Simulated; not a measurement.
What does this script print? It uses an electronic-structure code through its Python package.

`bde_ch5fgesi.py`
```python
import dft as az


def energy_of(molecule, charge=0, unpaired=0):
    calc = (
        molecule.calculation()
        .basis(gaussian="def2-TZVP")
        .functional("B3LYP")
    )
    if charge:
        calc = calc.charge(charge)
    if unpaired:
        calc = calc.spin("collinear", total=unpaired)
    return calc.run(threads=1, backend="cpu").report["free_energy_ev"]

def without(molecule, index):
    rest = az.Crystal.molecule()
    for i, site in enumerate(molecule.cartesian_sites):
        if i != index:
            rest = rest.atom(site.symbol, site.position_ang)
    return rest


def main() -> None:
    geometry_ang = [
        ("F", (-0.6592, -0.3176, -2.3669)),
        ("Si", (-0.4194, 0.6618, -1.0087)),
        ("C", (0.9359, 0.0878, 0.018)),
        ("Ge", (-0.4851, -0.6435, 0.9514)),
        ("H", (-1.0007, 1.9931, -0.8421)),
        ("H", (1.4747, 0.9118, 0.5951)),
        ("H", (1.632, -0.6797, -0.4492)),
        ("H", (-0.5847, -2.1738, 0.7555)),
        ("H", (-0.8049, 0.1138, 2.3298)),
    ]
    mol = az.Crystal.molecule()
    for symbol, xyz in geometry_ang:
        mol = mol.atom(symbol, xyz)

    whole = energy_of(mol, 0)
    hydrogen = energy_of(az.Crystal.molecule().atom("H", (0, 0, 0)), 0, 1)
    print(f"E(molecule) = {whole:.5f} eV, E(H) = {hydrogen:.5f} eV")
    for index in [4, 6, 8]:
        radical = energy_of(without(mol, index), 0, 1)
        print(f"H{index}: homolysis {(radical + hydrogen - whole):.3f} eV")


if __name__ == "__main__":
    main()
```

```console
$ python bde_ch5fgesi.py
E(molecule) = -68234.56947 eV, E(H) = -13.66431 eV
H4: homolysis 3.391 eV
H6: homolysis 4.328 eV
H8: homolysis 3.427 eV
```

What to keep in mind:
- Total energies depend on the basis set; only differences at equal settings carry meaning.
- The geometry is a force-field or estimated start, not a minimum of this method, and the basis set is short of its limit. All parts are taken at fixed geometry, without zero-point energy.
- b3lyp holds the VWN-RPA fit, as in Gaussian; the form of ORCA and Turbomole is b3lyp5.
- The whole script took 43 s on 1 thread of Arm Neoverse V2, with other jobs on the host, peak memory 0.57 GiB.

(Lines on the test bed's own set-up are left out of the output.)
